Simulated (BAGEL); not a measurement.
**InSiH5 (SMILES [SiH3][InH2]), step by step**

We compute the energy (HF/ANO-RCC-VDZP), then a single-point energy (NEVPT2(2,2)/ANO-RCC-VDZP) of InSiH5. 

The results are computed with BAGEL 1.2.2.

2 further runs of the same task are left out: 2 set aside as unsound or not needed.

## (1) Starting point

InSiH5: 7 atoms, total charge 0, spin state singlet. SMILES: `[SiH3][InH2]`. Geometry: relaxed at PBE0-D4/def2-TZVP.

Bond lengths: Si1–In2 2.575 Å, Si1–H3 1.488 Å, Si1–H4 1.491 Å, Si1–H5 1.491 Å, In2–H6 1.729 Å, In2–H7 1.730 Å. Angles: Si1–In2–H6 122.1°, Si1–In2–H7 119.9°, In2–Si1–H3 113.2°, In2–Si1–H4 110.5°, In2–Si1–H5 110.1°, H6–In2–H7 118.0°, H3–Si1–H4 107.8°, H3–Si1–H5 107.7°, H4–Si1–H5 107.3°.

## (2) A single-point energy at HF/ANO-RCC-VDZP (DKH2, density fitting with AutoAux) (run 1)

calc.json

```json
{ "bagel" : [

{
  "title" : "molecule",
  "basis" : "ano-rcc-vdzp.json",
  "df_basis" : "ano-rcc-vdzp-autoaux.json",
  "dkh" : true,
  "geometry" : [
    { "atom" : "Si", "xyz" : [    -1.26054937,    -1.21227065,    -1.21339503 ] },
    { "atom" : "In", "xyz" : [     1.57007139,     1.58282326,     1.58831292 ] },
    { "atom" : "H", "xyz" : [    -4.00594348,    -0.70128870,    -0.87607892 ] },
    { "atom" : "H", "xyz" : [    -0.81627476,    -3.93687777,    -0.65365816 ] },
    { "atom" : "H", "xyz" : [    -0.63864050,    -0.80408980,    -3.93063223 ] },
    { "atom" : "H", "xyz" : [     0.33853688,     3.89679290,     3.53756542 ] },
    { "atom" : "H", "xyz" : [     4.81332141,     1.17503170,     1.54787467 ] }
  ]
},

{
  "title" : "hf"
},

{
  "title" : "print",
  "file" : "orbitals.molden",
  "orbitals" : true
}

]}
```

The basis set ANO-RCC-VDZP is read from a file made from the Basis Set Exchange's data (not shown).

Run with:

```bash
BAGEL_NUM_THREADS=1 BAGEL calc.json > calc.out
```

What it wrote:

```text
* using 1 threads per process

  ===============================================================
  ===============================================================

  *** Geometry ***

  { "atom" : "Si", "xyz" : [     -1.260549,     -1.212271,     -1.213395 ] },
  { "atom" : "In", "xyz" : [      1.570071,      1.582823,      1.588313 ] },
  { "atom" : "H", "xyz" : [     -4.005943,     -0.701289,     -0.876079 ] },
  { "atom" : "H", "xyz" : [     -0.816275,     -3.936878,     -0.653658 ] },
  { "atom" : "H", "xyz" : [     -0.638641,     -0.804090,     -3.930632 ] },
  { "atom" : "H", "xyz" : [      0.338537,      3.896793,      3.537565 ] },
  { "atom" : "H", "xyz" : [      4.813321,      1.175032,      1.547875 ] },

  Number of auxiliary basis functions:      958

  Since a DF basis is specified, we compute 2- and 3-index integrals:
    o Being stored without compression. Storage requirement is 0.057 GB

  Number of basis functions:       86
  Number of electrons      :       68

    * METHOD: MOLECULE                             1.81

  *** RHF ***

  === Nuclear Repulsion ===
   214.1885355325

      * DIIS with orbital gradients will be used.

  === RHF iteration (ano-rcc-vdzp.json) ===
      0      -6169.44055611          0.00910509           0.37
      1      -6169.48805779          0.00417980           0.36
      2      -6169.49600076          0.00121753           0.36
      3      -6169.49721465          0.00017777           0.36
      4      -6169.49725644          0.00006042           0.36
      5      -6169.49725960          0.00001708           0.36
      6      -6169.49725988          0.00000335           0.36
      7      -6169.49725989          0.00000078           0.36
      8      -6169.49725989          0.00000019           0.36
      9      -6169.49725989          0.00000006           0.36
     10      -6169.49725989          0.00000002           0.36
     11      -6169.49725989          0.00000001           0.36
    * SCF iteration converged.

    * Permanent dipole moment:
           (    0.036874,     0.004044,     0.002306) a.u.

    * METHOD: HF                                   5.98

    * METHOD: PRINT                                0.01

  ===============================================================
```

Run time: 8.1 s. Hardware: 1 thread of Arm Neoverse V2, shared host; peak memory 0.23 GiB.

## (3) A single-point energy at NEVPT2(2,2)/ANO-RCC-VDZP (DKH2, density fitting with AutoAux) (run 2)

calc.json

```json
{ "bagel" : [

{
  "title" : "molecule",
  "basis" : "ano-rcc-vdzp.json",
  "df_basis" : "ano-rcc-vdzp-autoaux.json",
  "angstrom" : "false",
  "dkh" : "true",
  "geometry" : [
    { "atom" : "Si", "xyz" : [ -1.26054937, -1.21227065, -1.21339503 ] },
    { "atom" : "In", "xyz" : [  1.57007139,  1.58282326,  1.58831292 ] },
    { "atom" : "H", "xyz" : [ -4.00594348, -0.70128870, -0.87607892 ] },
    { "atom" : "H", "xyz" : [ -0.81627476, -3.93687777, -0.65365816 ] },
    { "atom" : "H", "xyz" : [ -0.63864050, -0.80408980, -3.93063223 ] },
    { "atom" : "H", "xyz" : [  0.33853688,  3.89679290,  3.53756542 ] },
    { "atom" : "H", "xyz" : [  4.81332141,  1.17503170,  1.54787467 ] }
  ]
},
{ "title" : "hf" },
{ "title" : "casscf", "nstate" : 1, "nact" : 2, "nclosed" : 33, "active" : [33, 38], "maxiter" : 200, "natocc" : "true" },
{ "title" : "nevpt2", "nstate" : 1, "nact" : 2, "nclosed" : 33, "active" : [33, 38], "maxiter" : 200, "natocc" : "true", "ncore" : 23 },
{ "title" : "print", "file" : "orbitals.molden", "orbitals" : "true" }

]}
```

The basis set ANO-RCC-VDZP is read from a file made from the Basis Set Exchange's data (not shown).

Run with:

```bash
BAGEL_NUM_THREADS=1 BAGEL calc.json > calc.out
```

What it wrote:

```text
* using 1 threads per process

  ===============================================================
  ===============================================================

  *** Geometry ***

  { "atom" : "Si", "xyz" : [     -1.260549,     -1.212271,     -1.213395 ] },
  { "atom" : "In", "xyz" : [      1.570071,      1.582823,      1.588313 ] },
  { "atom" : "H", "xyz" : [     -4.005943,     -0.701289,     -0.876079 ] },
  { "atom" : "H", "xyz" : [     -0.816275,     -3.936878,     -0.653658 ] },
  { "atom" : "H", "xyz" : [     -0.638641,     -0.804090,     -3.930632 ] },
  { "atom" : "H", "xyz" : [      0.338537,      3.896793,      3.537565 ] },
  { "atom" : "H", "xyz" : [      4.813321,      1.175032,      1.547875 ] },

  Number of auxiliary basis functions:      958

  Since a DF basis is specified, we compute 2- and 3-index integrals:
    o Being stored without compression. Storage requirement is 0.057 GB

  Number of basis functions:       86
  Number of electrons      :       68

    * METHOD: MOLECULE                             1.82

  *** RHF ***

  === Nuclear Repulsion ===
   214.1885355325

      * DIIS with orbital gradients will be used.

  === RHF iteration (ano-rcc-vdzp.json) ===
      0      -6169.44055611          0.00910509           0.37
      1      -6169.48805779          0.00417980           0.36
      2      -6169.49600076          0.00121753           0.36
      3      -6169.49721465          0.00017777           0.36
      4      -6169.49725644          0.00006042           0.36
      5      -6169.49725960          0.00001708           0.36
      6      -6169.49725988          0.00000335           0.36
      7      -6169.49725989          0.00000078           0.36
      8      -6169.49725989          0.00000019           0.36
      9      -6169.49725989          0.00000006           0.36
     10      -6169.49725989          0.00000002           0.36
     11      -6169.49725989          0.00000001           0.36
    * SCF iteration converged.

    * Permanent dipole moment:
           (    0.036874,     0.004044,     0.002306) a.u.

    * METHOD: HF                                   6.01

  ---------------------------
      CASSCF calculation
  ---------------------------

    ==== Active orbitals : =====
         Orbital 33
         Orbital 38
    ============================

    * nstate   :      1
    * nclosed  :     33
    * nact     :      2
    * nvirt    :     51
  === CASSCF iteration (ano-rcc-vdzp.json) ===

    * Using the second-order algorithm

      0  0     -6169.49753914     5.80e-05      0.13

      1  0     -6169.50067480     1.80e-04      1.59

      2  0     -6169.50094396     5.39e-05      1.78

      3  0     -6169.50095248     1.91e-05      1.79

      4  0     -6169.50095273     5.15e-06      1.81

      5  0     -6169.50095274     1.27e-06      1.77

      6  0     -6169.50095274     3.00e-07      1.81

      7  0     -6169.50095274     6.99e-08      1.79

      8  0     -6169.50095274     1.61e-08      1.57

      9  0     -6169.50095274     3.73e-09      1.53

    * Second-order optimization converged. *

     guess   0:   closed 1.                   open ..

  === FCI iteration ===

      0  0     -6169.49723352     3.30e-02      0.00
      1  0     -6169.50095035     6.19e-04      0.00
      2  0 *   -6169.50095274     4.37e-16      0.00

     * ci vector, state   0, <S^2> = 0.0000
       2.     0.9984200839
       .2    -0.0561901783

    * METHOD: CASSCF                              17.15

    * freezing 23 orbitals

  === DF-NEVPT2 calculation ===

    * 3-index integral transformation done
    * assembly done

      NEVPT2 correlation energy:   -0.5825028443      0.13

          (+0)     -0.4545865175
          (+0)'    -0.0792158066
          (+1)     -0.0084201063
          (+1)'    -0.0000297583
          (+2)     -0.0009825310
          (-1)     -0.0300714892
          (-1)'    -0.0006012620
          (-2)     -0.0085953734

      NEVPT2 total energy:       -6170.0834555864

    * METHOD: NEVPT2                               0.67

    * METHOD: PRINT                                0.01

  ===============================================================
```

Run time: 26 s. Hardware: 1 thread of Arm Neoverse V2, shared host; peak memory 0.25 GiB.

## (4) Summary of results

| quantity | value |
| --- | --- |
| run 1, HF/ANO-RCC-VDZP: total energy | -6169.49726 Eh |
| run 1, HF/ANO-RCC-VDZP: dipole moment | 0.09 D |
| run 1, HF/ANO-RCC-VDZP: HOMO energy | -9.73 eV |
| run 1, HF/ANO-RCC-VDZP: LUMO energy | 0.46 eV |
| run 1, HF/ANO-RCC-VDZP: HOMO–LUMO gap | 10.19 eV |
| run 2, NEVPT2(2,2)/ANO-RCC-VDZP: total energy | -6170.08346 Eh |
